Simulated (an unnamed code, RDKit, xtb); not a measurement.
**C4H5FO3: ranking a sample of isomers**

Which of a sample of isomers of C4H5FO3 is the most stable in the gas at 298.15 K, and what are its properties? The sample is small against all isomers, and the most stable one of this formula need not be in it.

The funnel: GFN2-xTB relaxations, single points with a density functional, relaxations at PBE0-D3(BJ)/def2-SVP, harmonic vibrations (at GFN2-xTB), and a last energy at a higher level. All values are calculated.

## 1. Candidates

Isomers were taken from a list of plausible structures; this is a sample, not all of them. That gives 4 candidates.

| label | SMILES | spin |
| --- | --- | --- |
| c130 | CC(=O)[C@@H](F)OC=O | singlet |
| c391 | C/C(O)=C(/F)OC=O | singlet |
| c681 | C/C(O)=C(\F)OC=O | singlet |
| c921 | C=C(O)[C@@H](F)OC=O | singlet |

Candidates are built by distance geometry, with a force field where one applies, in up to four conformers (letters a to d).

## 2. Cheap relaxation of all starts

All 8 starts are relaxed the same way. One of them, c391a (taken from a list of tautomers, embedded by distance geometry and MMFF94), in full:

File start.xyz:

```xyz
13
c391a
C      0.440055     3.038084     0.222113
C      0.784145     1.634603    -0.035150
C      0.041937     0.569764     0.129697
C     -1.758177    -0.317990     1.329176
F      0.518286    -0.678716    -0.114845
O      2.121480     1.452471    -0.426967
O     -1.304533     0.676999     0.510481
O     -1.149022    -1.215518     1.874751
H     -0.703278     3.129109     0.546431
H      0.987610     3.490245     0.990986
H      0.518115     3.621206    -0.674227
H      2.611026     2.286474    -0.461125
H     -2.840357    -0.160338     1.502618
```

Run with:

```
xtb start.xyz --gfn 2 --opt
```

Output, cut to the lines that bear on the results:

```text
* xtb version 6.7.1
[...]
          :  # basis functions                  37          :
[...]
          :  # electrons                        46          :
[...]
          :  Hamiltonian                  GFN2-xTB          :
[...]
          :  net charge                          0          :
          :  unpaired electrons                  0          :
[...]
   *** convergence criteria satisfied after 11 iterations ***
[...]
   *** GEOMETRY OPTIMIZATION CONVERGED AFTER 59 ITERATIONS ***
[...]
   *** convergence criteria satisfied after 3 iterations ***
[...]
         ::                     SUMMARY                     ::
         :::::::::::::::::::::::::::::::::::::::::::::::::::::
         :: total energy             -28.015695180018 Eh    ::
         :: gradient norm              0.000722604447 Eh/a0 ::
         :: HOMO-LUMO gap              3.604080172303 eV    ::
         ::.................................................::
         :: SCC energy               -28.248740809350 Eh    ::
         :: -> isotropic ES            0.066664848483 Eh    ::
         :: -> anisotropic ES          0.002877542845 Eh    ::
         :: -> anisotropic XC         -0.005494414226 Eh    ::
         :: -> dispersion             -0.008164452927 Eh    ::
         :: repulsion energy           0.233045629332 Eh    ::
         :: add. restraining           0.000000000000 Eh    ::
         :: total charge               0.000000000000 e     ::
         :::::::::::::::::::::::::::::::::::::::::::::::::::::
[...]
        23        2.0000           -0.3981524             -10.8343 (HOMO)
        24                         -0.2657049              -7.2302 (LUMO)
[...]
     #   Z          covCN         q      C6AA      α(0)
     1   6 C        3.756    -0.125    22.958     6.832
     2   6 C        2.813     0.115    25.457     8.267
     3   6 C        2.657     0.245    22.903     7.830
     4   6 C        2.666     0.335    21.306     7.553
     5   9 F        0.786    -0.197    11.202     3.954
     6   8 O        1.661    -0.369    20.263     6.077
     7   8 O        1.707    -0.229    17.793     5.695
     8   8 O        0.856    -0.352    20.754     6.108
     9   1 H        0.925     0.060     2.197     2.318
    10   1 H        0.924     0.087     1.909     2.160
    11   1 H        0.925     0.062     2.174     2.306
    12   1 H        0.805     0.321     0.662     1.278
    13   1 H        0.923     0.048     2.346     2.395
[...]
     #   Z sym  total        # sym  WBO       # sym  WBO       # sym  WBO
 ---------------------------------------------------------------------------
     1   6 C    3.990 --     2 C    1.022     9 H    0.979    11 H    0.975
                            10 H    0.959
     2   6 C    3.945 --     3 C    1.686     6 O    1.085     1 C    1.022
     3   6 C    3.813 --     2 C    1.686     7 O    0.973     5 F    0.961
                             6 O    0.104
     4   6 C    3.914 --     8 O    1.826     7 O    1.123    13 H    0.915
     5   9 F    1.111 --     3 C    0.961
     6   8 O    2.133 --     2 C    1.085    12 H    0.877     3 C    0.104
     7   8 O    2.371 --     4 C    1.123     3 C    0.973     8 O    0.184
     8   8 O    2.091 --     4 C    1.826     7 O    0.184
     9   1 H    0.996 --     1 C    0.979
    10   1 H    0.992 --     1 C    0.959
    11   1 H    0.996 --     1 C    0.975
[...]
molecular dipole:
                 x           y           z       tot (Debye)
 q only:       -0.113       1.378      -0.051
   full:       -0.298       1.566      -0.035       4.053
molecular quadrupole (traceless):
[...]
          | TOTAL ENERGY              -28.015695180018 Eh   |
          | GRADIENT NORM               0.000722604447 Eh/α |
          | HOMO-LUMO GAP               3.604080172303 eV   |
           -------------------------------------------------
[...]
```

## 3. Distinct minima at GFN2-xTB

8 of the 8 relaxations converged. 8 distinct structures remain:

| label | start | SMILES after | spin | energy (kcal/mol) |
| --- | --- | --- | --- | --- |
| c681a | drawn | C/C(O)=C(\F)OC=O | singlet | 0.0 |
| c130b | drawn | CC(=O)[C@@H](F)OC=O | singlet | 0.8 |
| c130a | drawn | CC(=O)[C@@H](F)OC=O | singlet | 0.9 |
| c681b | drawn | C/C(O)=C(\F)OC=O | singlet | 4.3 |
| c391a | drawn | C/C(O)=C(/F)OC=O | singlet | 5.9 |
| c921c | drawn | C=C(O)[C@@H](F)OC=O | singlet | 7.3 |
| c921a | drawn | C=C(O)[C@@H](F)OC=O | singlet | 8.7 |
| c921b | drawn | C=C(O)[C@@H](F)OC=O | singlet | 9.9 |

## 4. Second filter: single points

A choice of the minima (the low ones first, few conformers of a pattern, up to a cap) and the lowest that fell apart get a single point at r2SCAN-D4/def2-SVP on the tight-binding geometry, and one at HF/STO-3G for comparison. Some singlets are also tried as triplets at the same geometry (label ending in t). The first, c681a:

File input.yaml:

```yaml
crystal:
  periodic: [false, false, false]
  atoms:
    - {symbol: C, position_ang: [1.329405, 1.530480, 0.392338]}
    - {symbol: C, position_ang: [-0.064161, 1.034792, 0.639623]}
    - {symbol: C, position_ang: [-1.053197, 1.327433, -0.217283]}
    - {symbol: C, position_ang: [-3.120153, 0.334564, 0.564022]}
    - {symbol: F, position_ang: [-0.785902, 2.078484, -1.312668]}
    - {symbol: O, position_ang: [-0.173401, 0.308764, 1.757619]}
    - {symbol: O, position_ang: [-2.406579, 1.031781, -0.280539]}
    - {symbol: O, position_ang: [-2.760169, -0.202509, 1.582753]}
    - {symbol: H, position_ang: [1.998977, 0.676198, 0.316408]}
    - {symbol: H, position_ang: [1.388850, 2.124428, -0.512096]}
    - {symbol: H, position_ang: [1.647383, 2.125581, 1.245806]}
    - {symbol: H, position_ang: [-1.098586, -0.003176, 1.906897]}
    - {symbol: H, position_ang: [-4.155767, 0.300392, 0.197470]}
basis:
  gaussian: {orbitals: def2-SVP}
total_charge: 0
magnetization: {spin_polarized: false}
hamiltonian: {xc: r2scan, dispersion: d4}
scf: {lower_state_search: off}
output: {orbitals: {seedname: orbitals}}
```

Run with:

```
dft run input.yaml --threads 2 --pin off --max-ram 5220MiB --events-out events.jsonl --progress --plain --runs-dir runs
```

Output, cut to the lines that bear on the results:

```text
Warning: RAYON_NUM_THREADS=2 ignored (pool sized by the plan → 2); use --threads N
Functional definition: r2SCAN
  name "r2SCAN"
[...]
1499 factors; their error is unknown
[...]
mean field -13070.06488323 eV, -480.3160252507 hartree, gradient 5.2e-6 eV, S^2 0.000000; 0 other end points of the search recorded, 0 dependent functions left out
reference -13070.06489201 eV, -480.3160255732 hartree; 31, 31 occupied and 106, 106 virtual orbitals, 1499 factors
Total energy: -13070.13852792 eV, -480.3187316431 hartree
Checks for a lower state left out: stability, starts, cluster_reference, orbital_swaps, neighbouring_geometries, increment
```

Run time: 7.2 s. Hardware: 2 threads of AMD EPYC (Zen 3), shared host; peak memory 0.18 GiB.

Relative energies in kcal/mol, each column from its lowest structure that stays in one piece:

| label | SMILES | spin | GFN2-xTB | HF/STO-3G | r2SCAN-D4/def2-SVP |
| --- | --- | --- | --- | --- | --- |
| c130b | CC(=O)[C@@H](F)OC=O | singlet | 0.8 | 0.0 | 0.0 |
| c130a | CC(=O)[C@@H](F)OC=O | singlet | 0.9 | 0.7 | 0.1 |
| c681a | C/C(O)=C(\F)OC=O | singlet | 0.0 | 14.9 | 11.7 |
| c921a | C=C(O)[C@@H](F)OC=O | singlet | 8.7 | 21.4 | 11.8 |
| c921c | C=C(O)[C@@H](F)OC=O | singlet | 7.3 | 19.3 | 12.3 |
| c681b | C/C(O)=C(\F)OC=O | singlet | 4.3 | 14.4 | 16.7 |
| c391a | C/C(O)=C(/F)OC=O | singlet | 5.9 | 17.5 | 18.5 |
| c130bt | CC(=O)[C@@H](F)OC=O | triplet | – | – | 81.8 |
| c681at | C/C(O)=C(\F)OC=O | triplet | – | – | 91.8 |

Measured from c130b, GFN2-xTB misplaces c391a by 13 kcal/mol against r2SCAN-D4/def2-SVP, so minima dropped on its energies alone could hide the lowest isomer.

## 5. Relaxing the best candidates

4 candidates are relaxed at PBE0-D3(BJ)/def2-SVP (chosen among the lowest in one piece, one conformer a pattern). The first, c130b:

File input.yaml:

```yaml
crystal:
  periodic: [false, false, false]
  atoms:
    - {symbol: C, position_ang: [-0.079093, 2.925115, 0.647309]}
    - {symbol: C, position_ang: [-1.233498, 2.041820, 0.318871]}
    - {symbol: C, position_ang: [-0.829202, 0.605660, -0.092826]}
    - {symbol: C, position_ang: [-1.068122, -1.419812, 1.079730]}
    - {symbol: F, position_ang: [0.369981, 0.603613, -0.750257]}
    - {symbol: O, position_ang: [-2.393046, 2.335843, 0.389025]}
    - {symbol: O, position_ang: [-0.678571, -0.136571, 1.091451]}
    - {symbol: O, position_ang: [-1.567848, -1.998503, 0.171057]}
    - {symbol: H, position_ang: [0.556140, 3.033198, -0.230596]}
    - {symbol: H, position_ang: [-0.429358, 3.897854, 0.979297]}
    - {symbol: H, position_ang: [0.518497, 2.449662, 1.423926]}
    - {symbol: H, position_ang: [-1.572321, 0.137367, -0.755442]}
    - {symbol: H, position_ang: [-0.854687, -1.841778, 2.073656]}
basis:
  gaussian:
    orbitals: def2-SVP
hamiltonian:
  xc: {name: PBE0}
  dispersion: d3bj
scf:
  lower_state_search: off
relax:
  f_tol: 0.006
```

Run with:

```
dft run input.yaml --threads 2 --pin off --max-ram 5220MiB --events-out events.jsonl --progress --plain --runs-dir runs
```

Output, cut to the lines that bear on the results:

```text
Warning: RAYON_NUM_THREADS=2 ignored (pool sized by the plan → 2); use --threads N
[...]
Functional definition: PBE0
  name "PBE0"
[...]
1500 factors; integrals over basis functions are off by at most 3.8e-4 eV
[...]
mean field -13063.30907323 eV, -480.0677538124 hartree, gradient 5.6e-6 eV, S^2 0.000000; 0 other end points of the search recorded, 0 dependent functions left out
[...]
reference -13063.30909738 eV, -480.0677546997 hartree; 31, 31 occupied and 106, 106 virtual orbitals, 1500 factors
relax step   1: F+E_penalty+E_count = -13063.53645058 eV  Δ(F+E_penalty+E_count) = +0.000e0 eV  max|allowed force component| = 6.560e-1 eV/Å  Δτ_max = 0.0000 Å  (17 SCF iters, accepted)
[...]
relax step   6: F+E_penalty+E_count = -13063.56728515 eV  Δ(F+E_penalty+E_count) = -2.309e-4 eV  max|allowed force component| = 3.747e-2 eV/Å  Δτ_max = 0.0144 Å  (23 SCF iters, accepted)
[...]
Atom 4 at     0.287334     0.562896    -0.804455 Å, force    -0.000127     0.000001     0.000064 eV/Å
Atom 5 at    -2.376339     2.382307     0.296989 Å, force    -0.001130     0.000187     0.000232 eV/Å
Atom 6 at    -0.706807    -0.103001     1.088536 Å, force     0.000253    -0.000016     0.000649 eV/Å
Atom 7 at    -1.458747    -2.022090     0.158259 Å, force    -0.000065    -0.000038    -0.000330 eV/Å
Atom 8 at     0.616331     3.023022    -0.185448 Å, force     0.000021    -0.000099     0.000267 eV/Å
Atom 9 at    -0.432278     3.893863     0.997046 Å, force    -0.000005    -0.000147     0.000042 eV/Å
Atom 10 at     0.510631     2.430385     1.475080 Å, force    -0.000213     0.000078     0.000098 eV/Å
Atom 11 at    -1.679809     0.154309    -0.714343 Å, force     0.000054    -0.000054    -0.000097 eV/Å
Atom 12 at    -0.827203    -1.829097     2.096722 Å, force     0.000159     0.000285    -0.000231 eV/Å
Dipole moment:     0.385478     0.128503     0.326019 e Å
Checks for a lower state left out: stability, starts, cluster_reference, orbital_swaps, neighbouring_geometries, increment
```

Run time: 3.2 min. Hardware: 2 threads of AMD EPYC (Zen 3), shared host; peak memory 0.35 GiB.

Energy change by step (eV): 0.0000, -0.0241, -0.0199, -0.0299, -0.0306, -0.0308, -0.0313, -0.0314, -0.0315, -0.0315, -0.0314, -0.0315, -0.0316, -0.0316, -0.0316, -0.0316, -0.0316, -0.0316, -0.0316, -0.0316.

After the run. Bond lengths: C1–C2 1.497 Å, C2–C3 1.532 Å, C3–F5 1.358 Å, C2–O6 1.203 Å, C3–O7 1.401 Å, C4–O7 1.353 Å, C4–O8 1.190 Å, C1–H9 1.100 Å, C1–H10 1.096 Å, C1–H11 1.101 Å, C3–H12 1.100 Å, C4–H13 1.108 Å. Some angles: C1–C2–C3 116.1°, C1–C2–O6 125.0°, C3–C2–O6 118.9°, C2–C3–F5 110.7°, C2–C3–O7 106.2°, F5–C3–O7 108.5°, C3–O7–C4 117.4°, O7–C4–O8 125.5°, C2–C1–H9 109.8°, C2–C1–H10 109.8°.

## 6. The relaxed candidates

| label | spin | r2SCAN-D4/def2-SVP (kcal/mol) | PBE0-D3(BJ)/def2-SVP, relaxed (kcal/mol) | time |
| --- | --- | --- | --- | --- |
| c130b | singlet | 0.0 | 0.0 | 3.2 min |
| c681a | singlet | 11.7 | 10.5 | 3.5 min |
| c921a | singlet | 11.8 | 11.4 | 2.8 min |
| c391a | singlet | 18.5 | 17.1 | 8.5 min |

c130b: Bond lengths: C1–C2 1.497 Å, C2–C3 1.532 Å, C3–F5 1.358 Å, C2–O6 1.203 Å, C3–O7 1.401 Å, C4–O7 1.353 Å, C4–O8 1.190 Å, C1–H9 1.100 Å, C1–H10 1.096 Å, C1–H11 1.101 Å, C3–H12 1.100 Å, C4–H13 1.108 Å. Some angles: C1–C2–C3 116.1°, C1–C2–O6 125.0°, C3–C2–O6 118.9°, C2–C3–F5 110.7°, C2–C3–O7 106.2°, F5–C3–O7 108.5°, C3–O7–C4 117.4°, O7–C4–O8 125.5°, C2–C1–H9 109.8°, C2–C1–H10 109.8°.

c681a: Bond lengths: C1–C2 1.491 Å, C2–C3 1.345 Å, C3–F5 1.328 Å, C2–O6 1.341 Å, C3–O7 1.376 Å, C4–O7 1.325 Å, C4–O8 1.204 Å, C1–H9 1.101 Å, C1–H10 1.095 Å, C1–H11 1.101 Å, O6–H12 0.980 Å, C4–H13 1.106 Å. Some angles: C1–C2–C3 120.8°, C1–C2–O6 114.1°, C3–C2–O6 125.1°, C2–C3–F5 122.2°, C2–C3–O7 129.9°, F5–C3–O7 107.9°, C3–O7–C4 125.2°, O7–C4–O8 126.5°, C2–C1–H9 109.0°, C2–C1–H10 112.3°.

c921a: Bond lengths: C1–C2 1.335 Å, C2–C3 1.500 Å, C3–F5 1.372 Å, C2–O6 1.346 Å, C3–O7 1.404 Å, C4–O7 1.348 Å, C4–O8 1.192 Å, C1–H9 1.091 Å, C1–H10 1.090 Å, O6–H11 0.966 Å, C3–H12 1.098 Å, C4–H13 1.108 Å. Some angles: C1–C2–C3 121.8°, C1–C2–O6 123.3°, C3–C2–O6 114.8°, C2–C3–F5 108.4°, C2–C3–O7 109.1°, F5–C3–O7 106.7°, C3–O7–C4 117.2°, O7–C4–O8 125.6°, C2–C1–H9 120.7°, C2–C1–H10 120.2°.

c391a: Bond lengths: C1–C2 1.489 Å, C2–C3 1.337 Å, C3–F5 1.321 Å, C2–O6 1.358 Å, C3–O7 1.367 Å, C4–O7 1.358 Å, C4–O8 1.188 Å, C1–H9 1.096 Å, C1–H10 1.104 Å, C1–H11 1.103 Å, O6–H12 0.963 Å, C4–H13 1.109 Å. Some angles: C1–C2–C3 123.5°, C1–C2–O6 118.2°, C3–C2–O6 118.3°, C2–C3–F5 123.3°, C2–C3–O7 123.3°, F5–C3–O7 113.1°, C3–O7–C4 117.3°, O7–C4–O8 125.5°, C2–C1–H9 111.7°, C2–C1–H10 110.7°.

## 7. Are they minima? Harmonic frequencies

The lowest few go on as finalists. In this search the thermal terms come from GFN2-xTB at its own nearest minimum. The first, c130b:

File start.xyz:

```xyz
13
c130b
C     -0.066271     2.913363     0.670750
C     -1.222409     2.041881     0.288174
C     -0.878320     0.602816    -0.109689
C     -1.027242    -1.417188     1.087580
F      0.287334     0.562896    -0.804455
O     -2.376339     2.382307     0.296989
O     -0.706807    -0.103001     1.088536
O     -1.458747    -2.022090     0.158259
H      0.616331     3.023022    -0.185448
H     -0.432278     3.893863     0.997046
H      0.510631     2.430385     1.475080
H     -1.679809     0.154309    -0.714343
H     -0.827203    -1.829097     2.096722
```

Run with:

```
xtb start.xyz --gfn 2 --ohess tight
```

Output, cut to the lines that bear on the results:

```text
* xtb version 6.7.1
[...]
          :  # basis functions                  37          :
[...]
          :  # electrons                        46          :
[...]
          :  Hamiltonian                  GFN2-xTB          :
[...]
          :  net charge                          0          :
          :  unpaired electrons                  0          :
[...]
   *** convergence criteria satisfied after 11 iterations ***
[...]
   *** GEOMETRY OPTIMIZATION CONVERGED AFTER 12 ITERATIONS ***
[...]
   *** convergence criteria satisfied after 3 iterations ***
[...]
         ::                     SUMMARY                     ::
         :::::::::::::::::::::::::::::::::::::::::::::::::::::
         :: total energy             -28.023856536991 Eh    ::
         :: gradient norm              0.000186475286 Eh/a0 ::
         :: HOMO-LUMO gap              3.787456470779 eV    ::
         ::.................................................::
         :: SCC energy               -28.247692954996 Eh    ::
         :: -> isotropic ES            0.071673534053 Eh    ::
         :: -> anisotropic ES          0.000588541560 Eh    ::
         :: -> anisotropic XC         -0.004662912910 Eh    ::
         :: -> dispersion             -0.007517294179 Eh    ::
         :: repulsion energy           0.223836418005 Eh    ::
         :: add. restraining           0.000000000000 Eh    ::
         :: total charge              -0.000000000000 e     ::
         :::::::::::::::::::::::::::::::::::::::::::::::::::::
[...]
        23        2.0000           -0.4362586             -11.8712 (HOMO)
        24                         -0.2970726              -8.0838 (LUMO)
[...]
molecular dipole:
                 x           y           z       tot (Debye)
 q only:        0.704       0.651       0.620
   full:        0.825       0.557       0.748       3.164
molecular quadrupole (traceless):
[...]
          | TOTAL ENERGY              -28.023856537012 Eh   |
          | TOTAL ENTHALPY            -27.926450114261 Eh   |
          | TOTAL FREE ENERGY         -27.969971917974 Eh   |
          | GRADIENT NORM               0.000186120108 Eh/α |
[...]
```

## 8. Thermal terms of the finalists

As xtb prints them, at 298.15 K, with its own treatment of low modes:

| label | SMILES | spin | lowest mode (cm⁻¹) | zero-point (kcal/mol) | G − E (kcal/mol) |
| --- | --- | --- | --- | --- | --- |
| c130b | CC(=O)[C@@H](F)OC=O | singlet | 28 | 55.1 | 33.8 |
| c681a | C/C(O)=C(\F)OC=O | singlet | 32 | 55.2 | 34.3 |
| c921a | C=C(O)[C@@H](F)OC=O | singlet | 27 | 55.1 | 34.1 |
| c391a | C/C(O)=C(/F)OC=O | singlet | 75 | 55.0 | 33.9 |

## 9. Energies at the top level

Single points at CCSD(T)/def2-SVP + MP2/def2-TZVPP - MP2/def2-SVP on the refined geometries decide the order.

c130b, CCSD(T)/def2-SVP:

File input.yaml:

```yaml
crystal:
  periodic: [false, false, false]
  atoms:
    - {symbol: C, position_ang: [-0.066271, 2.913363, 0.670750]}
    - {symbol: C, position_ang: [-1.222409, 2.041881, 0.288174]}
    - {symbol: C, position_ang: [-0.878320, 0.602816, -0.109689]}
    - {symbol: C, position_ang: [-1.027242, -1.417188, 1.087580]}
    - {symbol: F, position_ang: [0.287334, 0.562896, -0.804455]}
    - {symbol: O, position_ang: [-2.376339, 2.382307, 0.296989]}
    - {symbol: O, position_ang: [-0.706807, -0.103001, 1.088536]}
    - {symbol: O, position_ang: [-1.458747, -2.022090, 0.158259]}
    - {symbol: H, position_ang: [0.616331, 3.023022, -0.185448]}
    - {symbol: H, position_ang: [-0.432278, 3.893863, 0.997046]}
    - {symbol: H, position_ang: [0.510631, 2.430385, 1.475080]}
    - {symbol: H, position_ang: [-1.679809, 0.154309, -0.714343]}
    - {symbol: H, position_ang: [-0.827203, -1.829097, 2.096722]}
basis:
  gaussian:
    orbitals: def2-SVP
correlation:
  method: ccsd_t
  frozen_orbitals: {O: 1, C: 1, F: 1, H: 0}
```

Run with:

```
dft run input.yaml --threads 2 --pin off --max-ram 5220MiB --events-out events.jsonl --progress --plain --runs-dir runs
```

Output, cut to the lines that bear on the results:

```text
Warning: RAYON_NUM_THREADS=2 ignored (pool sized by the plan → 2); use --threads N
Functional definition: HF
  name "HF"
[...]
1356 factors; integrals over basis functions are off by at most 1.2e-3 eV
[...]
mean field -13008.07568525 eV, -478.0379642426 hartree, gradient 2.8e-6 eV, S^2 0.000000; 0 other end points of the search recorded, 0 dependent functions left out
8 core orbitals not correlated: weight in the atoms' cores, before any rotation towards them, 1.000 or more for the frozen orbitals, at most 0.000 for the correlated occupied ones
reference -13008.07568525 eV, -478.0379642426 hartree; 23, 23 occupied and 106, 106 virtual orbitals, 1356 factors
second order -34.00397466 eV of doubles, -0.00000000 eV of singles
cycle   1  -33.97659016 eV  change    2.7e-2 eV  update   1.5e-1
[...]
cycle   9  -35.12501786 eV  change    2.7e-6 eV  update   4.3e-5
perturbative correction -1.06897904 eV, -0.0392842552 hartree
Total energy: -13044.26968216 eV, -479.3680690957 hartree
```

Wall time 2.2 min (2 threads of AMD EPYC (Zen 3), shared host); peak memory 1.2 GiB.

(Part 1 of 2 ends here.)
